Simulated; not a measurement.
# BeGeSb2 (II-IV-V2 ordering on zincblende lattice): optics inputs, tried as typed

Aim: run 4 optics inputs for BeGeSb2 (II-IV-V2 ordering on zincblende lattice) as typed, and read from each log whether it ends well.

Method: plane waves, PAW; the settings change from run to run, as each input shows.

### 1 The structure to begin with

It takes space group P-4m2 (No. 115, tetragonal). The conventional cell has a = 4.175 Å, b = 4.175 Å, c = 5.835 Å, α = 90.00°, β = 90.00°, γ = 90.00°. Be (site symmetry -4m2) is surrounded by 4 Sb at 2.45 Å. Sb (site symmetry 2mm) has 2 Be at 2.45 Å and 2 Ge at 2.65 Å in its first shell of neighbours. Ge (site symmetry -4m2) is surrounded by 4 Sb at 2.65 Å.

Structure file:

```cif
data_structure
_symmetry_space_group_name_H-M 'P 1'
_symmetry_Int_Tables_number 1
_cell_length_a 4.1745
_cell_length_b 4.1745
_cell_length_c 5.8347
_cell_angle_alpha 90.000
_cell_angle_beta 90.000
_cell_angle_gamma 90.000
_cell_volume 101.68
loop_
_atom_site_label
_atom_site_type_symbol
_atom_site_fract_x
_atom_site_fract_y
_atom_site_fract_z
_atom_site_occupancy
Be1 Be 0.00000 0.00000 0.00000 1
Sb1 Sb 0.00000 0.50000 0.21944 1
Ge1 Ge 0.50000 0.50000 0.50000 1
Sb2 Sb 0.50000 0.00000 0.78056 1
```

The cell was relaxed beforehand with r2SCAN; those runs aren't shown. No run includes spin-orbit coupling, which matters for Sb.

For scale, an earlier run with the standard settings (PBE, 6×6×4, gaussian width 0.1 eV, scissors 0 eV) gave tallest peak of ε₂: 24.1 at 3.40 eV.

### 2 Input 1

The input, input.yaml:

```yaml
crystal:
  lattice:
    - [4.1745184527, 0.0, 0.0]
    - [0.0, 4.1745184527, 0.0]
    - [0.0, 0.0, 5.8346868276]
  atoms:
    - { symbol: Be, position: [0.0, 0.0, 0.0] }
    - { symbol: Sb, position: [0.0, 0.5, 0.2194401828] }
    - { symbol: Ge, position: [0.5, 0.5, 0.5] }
    - { symbol: Sb, position: [0.5, 0.0, 0.7805598172] }
kpoints:
  mp_grid: { grid: [4, 4, 4] }
hamiltonian:
  xc: pbe
scf:
  occupations: { method: fermi_dirac, width: 0.02 }
output:
  optics:
    e_range: [2, 15]
    de: 40
    sigma: 0.05
    scissors: 0
    scheme: fermi_dirac
    drude_damping: 0.2
    bands: auto
```

On the command line:

```bash
dft run input.yaml --threads 4 --pin off --max-ram 3686MiB --backend cpu --events-out ev --progress --plain --runs-dir out
```

Output, shortened:

```text
Warning: RAYON_NUM_THREADS=4 ignored (pool sized by the plan → 4); use --threads N
[...]
Pseudopotentials: kind: paw
Pseudopotential: Be, paw, valence charge 2, recommended cutoff 420 eV (normal), Be.paw
Pseudopotential: Sb, paw, valence charge 15, recommended cutoff 420 eV (normal), Sb.paw
Pseudopotential: Ge, paw, valence charge 14, recommended cutoff 420 eV (normal), Ge.paw
Functional definition: PBE
[...]
Crystal: 4 atoms, lattice volume = 101.679 Å³
Basis set: ecut = 420 eV, 1939 PW (Γ)
Bands: 28, of which v1, the nominal top of the filled ones, is band 23 counted from 1 (22 counted from 0)
Symmetry: 8 space group operations
Space group: P-4m2 (ITA 115), of the structure as read, at distance tolerance 4.7e-5 Å
k-points: 18 of 64 (time reversal used)
[...]
SCF iter   1: F=—  HF=-17356.440220 eV  |F-HF|=—  |Δ(HF+E_count)|=         —  Δρ=1.37e-3  dr2=4.73e-3  ethr=1.77e-3  ⟨swp⟩=7.8  Hψ=2389  notcnv=0
[...]
SCF iter   9: F=-17356.438305 eV  HF=-17356.438305 eV  |F-HF|=3.64e-12  |Δ(HF+E_count)|=  1.53e-10  Δρ=6.90e-8  dr2=3.73e-12  ethr=1.00e-12  ⟨swp⟩=6.4  Hψ=1372  notcnv=0
[...]
NSCF: frozen V_eff on 18 k-points
[...]
SCF converged after 9 iterations
Free energy (F): -17356.438305 eV
[...]
E sigma→0 (E₀):  -17356.437543 eV
Entropy (-TS):   -0.001524 eV (-0.381 meV/atom)
Fermi energy:    7.624680 eV
[...]
--- Band table (eV; the first three rows and the last of 18) ---
[...]
```

It took 92 s on 4 threads of Arm Neoverse V1, shared host; peak memory 1 GiB.

What is wrong: The run ended without an error, but left no usable result. The energy step is wider than the whole range. Cure: take a step of about 0.05 eV.

### 3 Input 2

input.yaml, as its differences from that of step 2:

```diff
@@ -13,3 +13,3 @@
 hamiltonian:
-  xc: pbe
+  xc: r2scan
 scf:
@@ -18,8 +18,8 @@
   optics:
-    e_range: [2, 15]
-    de: 40
-    sigma: 0.05
+    e_range: [0, 30]
+    de: 0.05
+    sigma: 0.03
     scissors: 0
-    scheme: fermi_dirac
-    drude_damping: 0.2
-    bands: auto
+    scheme: gaussian
+    drude_damping: 0.05
+    bands: scf
```

On the command line:

```bash
dft run input.yaml --threads 4 --pin off --max-ram 3686MiB --backend cpu --events-out ev --progress --plain --runs-dir out
```

Output:

```text
Warning: RAYON_NUM_THREADS=4 ignored (pool sized by the plan → 4); use --threads N
Engine: dft, aarch64-unknown-linux-gnu
Pseudopotentials: kind: paw
Pseudopotential: Be, paw, valence charge 2, recommended cutoff 500 eV (meta_gga), Be.paw
Pseudopotential: Sb, paw, valence charge 15, recommended cutoff 500 eV (meta_gga), Sb.paw
Pseudopotential: Ge, paw, valence charge 14, recommended cutoff 500 eV (meta_gga), Ge.paw
Functional definition: r2SCAN
  parameter k0 = 0.174
  parameter k1 = 0.065
  parameter a1 = 4.9479
  exchange = r2scan_x(k0 = k0, k1 = k1, a1 = a1)
  correlation = r2scan_c
Crystal: 4 atoms, lattice volume = 101.679 Å³
Basis set: ecut = 500 eV, 2573 PW (Γ), exchange–correlation on 128×128×180 points (64 copies of the dense FFT grid, shifted against one another)
Bands: 28, of which v1, the nominal top of the filled ones, is band 23 counted from 1 (22 counted from 0)
Symmetry: 8 space group operations
Space group: P-4m2 (ITA 115), of the structure as read, at distance tolerance 4.7e-5 Å
k-points: 18 of 64 (time reversal used)
Non-local potential: Be, projectors of the file, l = 0: 2, l = 1: 2, l = 2: 1
Non-local potential: Sb, projectors of the file, l = 0: 2, l = 1: 2, l = 2: 2, l = 3: 2
Non-local potential: Ge, projectors of the file, l = 0: 2, l = 1: 2, l = 2: 3, l = 3: 1
PAW form: soft (Blöchl's): semilocal exchange-correlation on the pseudo side does not see the compensation charge
PAW frozen core: Be, regenerated for the run's functional (the file was generated under x = pbe(κ = 0.804, μ = 0.2195149727645171), c = pbe(β = 0.06672455060314922))
PAW frozen core: Sb, regenerated for the run's functional (the file was generated under x = pbe(κ = 0.804, μ = 0.2195149727645171), c = pbe(β = 0.06672455060314922))
PAW frozen core: Ge, regenerated for the run's functional (the file was generated under x = pbe(κ = 0.804, μ = 0.2195149727645171), c = pbe(β = 0.06672455060314922))
PAW one-centre angular grid: Be, 302 points (default); XC on 255 of its mesh's 2635 points in the sphere
PAW one-centre angular grid: Sb, 590 points (default); XC on 160 Gauss nodes
PAW one-centre angular grid: Ge, 590 points (default); XC on 160 Gauss nodes
Initial density: superposition of atomic densities (neutral atoms: chi_scale 0, normalization atom), corrected by the library's trained network
Initial wavefunctions: pseudopotential atomic-orbital guess
Functional: x = r2scan, c = r2scan; τ floored in thin density (d = 2e-4 eV/Å³)
SCF iter   1: F=—  HF=-17394.350708 eV  |F-HF|=—  |Δ(HF+E_count)|=         —  Δρ=5.25e-3  dr2=1.47e-2  dr2_τ=2.34e-2  ethr=1.77e-3  ⟨swp⟩=8.0  Hψ=2417  notcnv=0
preconditioner: auto → LDOS  [insulator: Δε(μ)=0.264 eV  Ē_g=8.658 eV  σ=0.020 eV  W_gap=0.51  n_scr=28 (ndim 8)  ℏωp=14.7 eV  f_vac=0.035  D(μ)=0.81/eV (n_scr^D=2)  ε∞_Penn≈3.9  β→1.0]
SCF iter   2: F=—  HF=-17394.386154 eV  |F-HF|=—  |Δ(HF+E_count)|=   3.54e-2  Δρ=2.73e-3  dr2=6.39e-3  dr2_τ=1.21e-4  ethr=3.20e-5  ⟨swp⟩=3.0  Hψ=1211  notcnv=0  defer=15
SCF iter   3: F=—  HF=-17394.379991 eV  |F-HF|=—  |Δ(HF+E_count)|=   6.16e-3  Δρ=7.16e-4  dr2=2.66e-4  dr2_τ=5.58e-6  ethr=1.39e-5  ⟨swp⟩=2.1  Hψ=980  notcnv=0  defer=15
SCF iter   4: F=—  HF=-17394.379954 eV  |F-HF|=—  |Δ(HF+E_count)|=   3.68e-5  Δρ=1.89e-4  dr2=3.95e-5  dr2_τ=4.56e-7  ethr=5.78e-7  ⟨swp⟩=3.0  Hψ=923  notcnv=0  defer=15
SCF iter   5: F=—  HF=-17394.379940 eV  |F-HF|=—  |Δ(HF+E_count)|=   1.44e-5  Δρ=2.53e-5  dr2=1.38e-6  dr2_τ=1.49e-8  ethr=8.58e-8  ⟨swp⟩=2.0  Hψ=903  notcnv=0  defer=15
SCF iter   6: F=—  HF=-17394.379939 eV  |F-HF|=—  |Δ(HF+E_count)|=   3.89e-7  Δρ=1.20e-5  dr2=3.15e-7  dr2_τ=1.03e-8  ethr=3.01e-9  ⟨swp⟩=2.0  Hψ=903  notcnv=0  defer=15
SCF iter   7: F=—  HF=-17394.379939 eV  |F-HF|=—  |Δ(HF+E_count)|=   1.96e-8  Δρ=3.27e-6  dr2=8.50e-9  dr2_τ=3.41e-10  ethr=6.86e-10  ⟨swp⟩=2.0  Hψ=903  notcnv=0  defer=15
SCF iter   8: F=—  HF=-17394.379939 eV  |F-HF|=—  |Δ(HF+E_count)|=   1.83e-8  Δρ=6.33e-7  dr2=3.23e-10  dr2_τ=1.47e-11  ethr=1.85e-11  ⟨swp⟩=2.0  Hψ=903  notcnv=0  defer=15
SCF iter   9: F=—  HF=-17394.379939 eV  |F-HF|=—  |Δ(HF+E_count)|=  3.46e-10  Δρ=1.47e-7  dr2=3.07e-11  dr2_τ=2.98e-13  ethr=1.00e-12  ⟨swp⟩=2.0  Hψ=633  notcnv=0  defer=15
SCF iter  10: F=-17394.379939 eV  HF=-17394.379939 eV  |F-HF|=7.28e-12  |Δ(HF+E_count)|=  7.28e-12  Δρ=1.67e-8  dr2=1.77e-13  dr2_τ=8.41e-15  ethr=1.00e-12  ⟨swp⟩=7.1  Hψ=1406  notcnv=0
SCF 1 converged in 10 iterations: F = -17394.379939 eV  dr2 = 1.77e-13
Optics k sum: 0 of 18 k-points
[...]
SCF converged after 10 iterations
Free energy (F): -17394.379939 eV
Harris-Foulkes:  -17394.379939 eV  (|F-HF|=7.28e-12)
Internal energy: -17394.379051 eV  (E = F + TS)
E sigma→0 (E₀):  -17394.379495 eV
Entropy (-TS):   -0.000889 eV (-0.222 meV/atom)
Fermi energy:    7.592097 eV
--- Per-component energies (eV) ---
  E_band       = -574.035042
  E_kinetic    = 542.635576
  E_local      = -6207.169450  (includes V_loc(G=0)·N_el)
  E_nonlocal   = 1152.133230
  E_hartree    = 2779.377151
  E_xc         = -341.151471
  E_vxc        = -293.351485  (∫ρ·V_xc dr)
  E_paw        = -11301.558897  (= ΣΔE_a)
  E_vpaw       = -1345.394785  (= ΣTr[D̂ρ^β])
  E_aug_tail   = 0.000014  (compensation charges beyond the density's cutoff)
  E_vtau       = 18.357551  (kinetic-family band-sum trace: ∫τ·v_τ [+ j·A + Jᵃ·Aᵃ] dr)
  E_ewald      = -4018.559486
  E_core_change = -0.085719  (= ΣΔE_core)
  E_smearing   = -0.000889  (= −TS)
  E_closure    = 0.000000  (closes the sum)
  Σ components = -17394.379939   (vs F -17394.379939, Δ=0.00e0)
--- Band table (eV; the first three rows and the last of 18) ---
  k-point 0: bands = ["-21.8774", "-21.8774", "-21.8688", "-21.8674", "-21.7616", "-21.7531", "-21.7446", "-21.7446", "-21.7253", "-21.7240", "-17.7318", "-17.7318", "-17.7311", "-17.7209", "-17.7086", "-4.7940", "-1.6550", "0.2986", "4.7053", "4.7053", "7.4444", "7.8203", "7.8203", "7.9795", "9.4619", "10.3575", "10.3575", "10.6030"]
  k-point 1: bands = ["-21.8773", "-21.8773", "-21.8689", "-21.8672", "-21.7608", "-21.7539", "-21.7447", "-21.7447", "-21.7252", "-21.7240", "-17.7318", "-17.7318", "-17.7311", "-17.7209", "-17.7086", "-4.5869", "-2.5002", "1.4255", "4.9650", "4.9650", "6.0677", "6.9617", "6.9617", "8.4271", "9.6206", "10.4828", "11.4779", "11.4779"]
  k-point 2: bands = ["-21.8772", "-21.8772", "-21.8690", "-21.8671", "-21.7598", "-21.7549", "-21.7448", "-21.7448", "-21.7251", "-21.7241", "-17.7319", "-17.7319", "-17.7312", "-17.7209", "-17.7086", "-4.2340", "-3.2373", "2.6561", "4.7622", "5.5431", "5.5431", "5.9963", "5.9963", "8.9264", "9.0573", "11.3885", "11.7467", "12.8459"]
  k-point 17: bands = ["-21.8826", "-21.8740", "-21.8597", "-21.8597", "-21.7613", "-21.7613", "-21.7522", "-21.7398", "-21.7152", "-21.7152", "-17.7379", "-17.7379", "-17.7217", "-17.7186", "-17.7109", "-1.6670", "-1.6670", "-1.3783", "2.9733", "3.1672", "4.1137", "4.1137", "4.7815", "10.9870", "11.8261", "11.9589", "11.9589", "13.3329"]
```

Wall time 33 s (4 threads of Arm Neoverse V1, shared host); peak memory 0.95 GiB.

From the head of optics.tsv:

```
# eps2_relative_error = 0.0057
# drude_weight_relative_error = 0.0714
# drude_damping_ev = 5e-2
# drude_plasma_energy_squared_ev2(xx yy zz xy xz yz) = 0.947121 0.947121 1.038128 0.000000 -0.000000 0.000000
# drude_plasma_energy_ev(xx yy zz) = 0.973201 0.973201 1.018886
# f_sum_n_eff(xx yy zz) = 13.880854 13.880854 14.223652 of n_electrons = 46.000000
# n_bands = 28
# valid_up_to_ev = 2.738488
```

The dielectric function from optics.tsv (yy equals xx), one row in 4 (narrow peaks fall between the rows), cut at 2.7 eV, above which the bands summed leave lines out:

```
E (eV)   ε₂ xx   ε₂ zz    ε₁ xx    ε₁ zz
  0.05  198.46  218.95  -168.43  -188.66
  0.25    5.16    4.21    -1.22    -0.55
  0.45    3.18    0.96    10.46    11.19
  0.65    1.90    1.91    12.35    14.79
  0.85    2.50    2.70    14.35    15.80
  1.05    3.37    3.34    14.81    16.59
  1.25    3.99    4.16    15.14    17.51
  1.45    4.64    5.41    15.97    18.81
  1.65    6.46    9.17    16.97    20.30
  1.85    9.93   14.11    14.32    15.22
  2.05    8.78   11.74    13.10    12.52
  2.25    8.31   10.21    13.24    12.30
  2.45    8.34    9.39    14.17    13.33
  2.65    9.34   10.64    16.13    16.34
```

(Continued in part 2 of 2.)
